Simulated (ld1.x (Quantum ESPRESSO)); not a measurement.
**Pseudopotential generation for scandium: PAW, LDA (PW92)**

Do these settings give a usable potential? It is generated, then checked for transferability, scattering, ghosts and hardness.

Method: ld1.x (Quantum ESPRESSO) 7.5, LDA (PW92), scalar-relativistic.

## (1) The design

The settings as typed:

```json
{
 "element": "scandium (Sc, Z = 21)",
 "type": "PAW",
 "frozen core": "[Ne] 3s2",
 "valence charge": "9",
 "reference configuration": "3p6 3d1 4s2 4p0",
 "partial waves": "4s (bound): rcut 2.40, rcutus 3.05 bohr; 4s channel at 0.4 Ry: rcut 2.40, rcutus 3.05 bohr; 3p (bound): rcut 1.60, rcutus 1.85 bohr; 4p (bound, empty): rcut 1.60, rcutus 1.85 bohr; 3d (bound): rcut 1.85, rcutus 2.25 bohr; 3d channel at 2.7 Ry: rcut 1.85, rcutus 2.25 bohr",
 "local potential": "all-electron potential smoothed inside 1.40 bohr (lloc = -1)",
 "core correction": "not asked for",
 "augmentation charge": "BESSEL, radius 1.25 bohr"
}
```

An earlier all-electron run gives the scale for the radii.

All-electron outer shells of the reference configuration (LDA (PW92), scalar-relativistic, ld1.x):

```json
{"shell": "2p", "level (eV)": "-388.02", "outermost node (bohr)": "–", "outermost maximum (bohr)": "0.23"}
{"shell": "3s", "level (eV)": "-54.71", "outermost node (bohr)": "0.42", "outermost maximum (bohr)": "0.92"}
{"shell": "3p", "level (eV)": "-33.57", "outermost node (bohr)": "0.39", "outermost maximum (bohr)": "0.97"}
{"shell": "4s", "level (eV)": "-4.29", "outermost node (bohr)": "1.33", "outermost maximum (bohr)": "3.06"}
{"shell": "3d", "level (eV)": "-3.43", "outermost node (bohr)": "–", "outermost maximum (bohr)": "1.10"}
{"shell": "4p", "level (eV)": "-1.52", "outermost node (bohr)": "1.49", "outermost maximum (bohr)": "4.03"}
```

## (2) Generation

File Sc.in:

```
 &input
   title='Sc', zed=21., rel=1, dft='PW', iswitch=3,
   config='[Ar] 3d1 4s2 4p0',
   nld=3, rlderiv=3.30, eminld=-4.0, emaxld=5.0, deld=0.02
 /
 &inputp
   pseudotype=3, lpaw=.true., tm=.true., lloc=-1, rcloc=1.40,
   nlcc=.false.,
   which_augfun='BESSEL', rmatch_augfun=1.25,
   file_pseudopw='Sc.UPF', file_wfcaegen='ae.wfc', file_wfcncgen='nc.wfc', file_beta='beta', file_chi='chi', file_wfcusgen='us.wfc'
 /
6
4S  1  0   2.00   0.00  2.40  3.05  0.0
4S  1  0   0.00   0.40  2.40  3.05  0.0
3P  2  1   6.00   0.00  1.60  1.85  0.0
4P  3  1   0.00   0.00  1.60  1.85  0.0
3D  3  2   1.00   0.00  1.85  2.25  0.0
3D  3  2   0.00   2.70  1.85  2.25  0.0
 &test
   configts(1)='3p6 3d1 4s2 4p0'
 /
```

Run with:

```sh
$ ld1.x < Sc.in > Sc.out
```

The output, Sc.out (without the banner and most projector matrices):

```text
     Program LD1 v.7.5
     --------------------------- All-electron run ----------------------------

     Sc
     scalar relativistic calculation

     atomic number is 21.00
     dft =PW   lsd =0 sic =0 latt =0  beta=0.20 tr2=1.0E-14
     Exchange-correlation= PW
                           (   1   4   0   0   0   0   0)
     mesh =1173 r(mesh) = 100.03074 a.u. xmin = -7.00 dx = 0.01250
     1 Ry =  13.60569312 eV, c = 137.03599908

     n l     nl                  e(Ry)          e(Ha)          e(eV)
     1 0     1S 1( 2.00)      -322.3023      -161.1512     -4385.1463
     2 0     2S 1( 2.00)       -34.7614       -17.3807      -472.9532
     2 1     2P 1( 6.00)       -28.5192       -14.2596      -388.0240
     3 0     3S 1( 2.00)        -4.0214        -2.0107       -54.7137
     3 1     3P 1( 6.00)        -2.4671        -1.2336       -33.5672
     3 2     3D 1( 1.00)        -0.2518        -0.1259        -3.4262
     4 0     4S 1( 2.00)        -0.3155        -0.1577        -4.2925
     4 1     4P 1( 0.00)        -0.1117        -0.0559        -1.5203

     final scf error:  7.1E-15 reached in  33 iterations

     Etot =   -1524.639447 Ry,    -762.319723 Ha,  -20743.776439 eV

     Ekin =    1535.300184 Ry,     767.650092 Ha,   20888.823158 eV
     Encl =   -3625.382173 Ry,   -1812.691087 Ha,  -49325.837303 eV
     Eh   =     639.630162 Ry,     319.815081 Ha,    8702.611703 eV
     Exc  =     -74.187620 Ry,     -37.093810 Ha,   -1009.373997 eV

     normalization and overlap integrals

     s(1S/1S) =  1.000000  <r> =   0.0732  <r2> =    0.0072  r(max) =   0.0476
     s(2S/2S) =  1.000000  <r> =   0.3446  <r2> =    0.1405  r(max) =   0.2845
     s(2P/2P) =  1.000000  <r> =   0.3082  <r2> =    0.1174  r(max) =   0.2329
     s(3S/3S) =  1.000000  <r> =   1.0770  <r2> =    1.3404  r(max) =   0.9213
     s(3P/3P) =  1.000000  <r> =   1.1706  <r2> =    1.6191  r(max) =   0.9685
     s(3D/3D) =  1.000000  <r> =   1.8552  <r2> =    4.7245  r(max) =   1.0974
     s(4S/4S) =  1.000000  <r> =   3.6861  <r2> =   15.6489  r(max) =   3.0587
     s(4P/4P) =  1.000000  <r> =   4.9955  <r2> =   29.1847  r(max) =   4.0268

     ------------------------ End of All-electron run ------------------------

     --------------------- Generating PAW atomic setup --------------------

      Generating local potential from pseudized AE potential:
      Matching radius rcloc =   1.4000

      Local pseudo, rcloc= 1.392 Estimated cut-off energy=    12.66 Ry

      Computing core charge for PAW:

       r > 0.59 : true rho core
       r < 0.59 : rho core = a sin(br)/r    a=  14.16  b=   4.36

      Integrated core pseudo-charge :   4.28
      Wfc-us  4S rcutus= 3.021  Estimated cut-off energy=     4.84 Ry
      Wfc-us  4S rcutus= 3.021  Estimated cut-off energy=     6.13 Ry
      Wfc-us  3P rcutus= 1.832  Estimated cut-off energy=    24.87 Ry
      Wfc-us  4P rcutus= 1.832  Estimated cut-off energy=    45.93 Ry
      Wfc-us  3D rcutus= 2.238  Estimated cut-off energy=    22.96 Ry
      Wfc-us  3D rcutus= 2.238  Estimated cut-off energy=    21.43 Ry

     Required augmentation: BESSEL   radius:    1.250000
     Suggested rho cutoff for augmentation:  62.62 Ry

     Estimated PAW energy = -121.486199 Ryd

     The PAW screened D coefficients
     0.61578     0.66120     0.00000     0.00000     0.00000     0.00000
     0.66120     0.71452     0.00000     0.00000     0.00000     0.00000
     0.00000     0.00000    -0.46624     0.24645     0.00000     0.00000
     0.00000     0.00000     0.24645     0.04480     0.00000     0.00000
     0.00000     0.00000     0.00000     0.00000    -0.41650     0.06705
     0.00000     0.00000     0.00000     0.00000     0.06705     0.50351

     The PAW descreened D coefficients (US)
    -0.64080    -0.69902     0.00000     0.00000     0.00000     0.00000
    -0.69902    -0.75685     0.00000     0.00000     0.00000     0.00000
     0.00000     0.00000     2.52471    -0.18345     0.00000     0.00000
     0.00000     0.00000    -0.18345    -0.39279     0.00000     0.00000
     0.00000     0.00000     0.00000     0.00000     4.18112     3.44430
     0.00000     0.00000     0.00000     0.00000     3.44430     2.24421

     ------------------- End of pseudopotential generation -------------------

     [... the all-electron block is printed once more ...]


     Computing logarithmic derivative in   3.31762
     Computing logarithmic derivative in   3.31762
     Computing the partial wave expansion
     R is outside the sphere for l=    0 j= 0.00
     R is outside the sphere for l=    0 j= 0.00
     R is outside the sphere for l=    1 j= 0.00
     R is outside the sphere for l=    1 j= 0.00
     R is outside the sphere for l=    2 j= 0.00
     R is outside the sphere for l=    2 j= 0.00

     ---------------------- Testing the pseudopotential ----------------------

     Sc
     scalar relativistic calculation

     atomic number is 21.00   valence charge is  9.00
     dft = SLA  PW   NOGX NOGC   lsd =0 sic =0 latt =0  beta=0.20 tr2=1.0E-14
     mesh =1173 r(mesh) = 100.03074 xmin = -7.00 dx = 0.01250

     n l     nl             e AE (Ry)        e PS (Ry)    De AE-PS (Ry)
     2 1     3P   1( 6.00)       -2.46714       -2.46714       -0.00000
     3 2     3D   1( 1.00)       -0.25182       -0.25182       -0.00000
     1 0     4S   1( 2.00)       -0.31549       -0.31549        0.00000
     3 1     4P   1( 0.00)       -0.11174       -0.11174       -0.00000

     eps = 7.3E-18  iter =  6

     Etot =   -1524.639447 Ry,    -762.319723 Ha,  -20743.776439 eV
     Etotps =  -121.486191 Ry,     -60.743096 Ha,   -1652.903834 eV

     Ekin =      82.976728 Ry,      41.488364 Ha,    1128.955898 eV
     Encl =    -175.775420 Ry,     -87.887710 Ha,   -2391.546427 eV
     Ehrt =      45.500101 Ry,      22.750050 Ha,     619.060410 eV
     Ecxc =     -74.187600 Ry,     -37.093800 Ha,   -1009.373715 eV

     ---------------------- End of pseudopotential test ----------------------
```

It took 4.2 s on 1 thread of Intel Xeon Platinum 8175M at 2.50GHz, shared host. This counts the later configuration tests of the new file too.

Partial waves on a coarse radial grid (AE all-electron, PS pseudo):

```csv
r (bohr),3d AE,3d PS,3p AE,3p PS
0.152,0.0625,0.0023,-0.4883,0.0436
0.305,0.2359,0.0181,-0.2904,0.1659
0.458,0.4171,0.0572,0.2222,0.3407
0.610,0.5562,0.1227,0.6465,0.5305
0.762,0.6461,0.2112,0.8933,0.6994
0.915,0.6939,0.3137,0.9865,0.8186
1.068,0.7099,0.4160,0.9748,0.8710
1.220,0.7046,0.5035,0.9039,0.8572
1.372,0.6857,0.5666,0.8051,0.7919
1.525,0.6586,0.6001,0.6973,0.6962
1.678,0.6268,0.6051,0.5923,0.5926
1.830,0.5931,0.5882,0.4967,0.4967
1.982,0.5590,0.5588,0.4122,0.4122
2.135,0.5250,0.5251,0.3391,0.3391
2.288,0.4922,0.4922,0.2772,0.2772
2.440,0.4611,0.4611,0.2258,0.2258
2.592,0.4315,0.4315,0.1833,0.1833
2.745,0.4033,0.4033,0.1481,0.1481
2.898,0.3768,0.3768,0.1193,0.1193
3.050,0.3520,0.3520,0.0961,0.0961
3.202,0.3287,0.3287,0.0773,0.0773
3.355,0.3066,0.3066,0.0619,0.0619
3.508,0.2859,0.2859,0.0495,0.0495
3.660,0.2667,0.2667,0.0396,0.0396
3.812,0.2486,0.2486,0.0317,0.0317
3.965,0.2315,0.2315,0.0253,0.0253
```

[end of part 1 of 2]
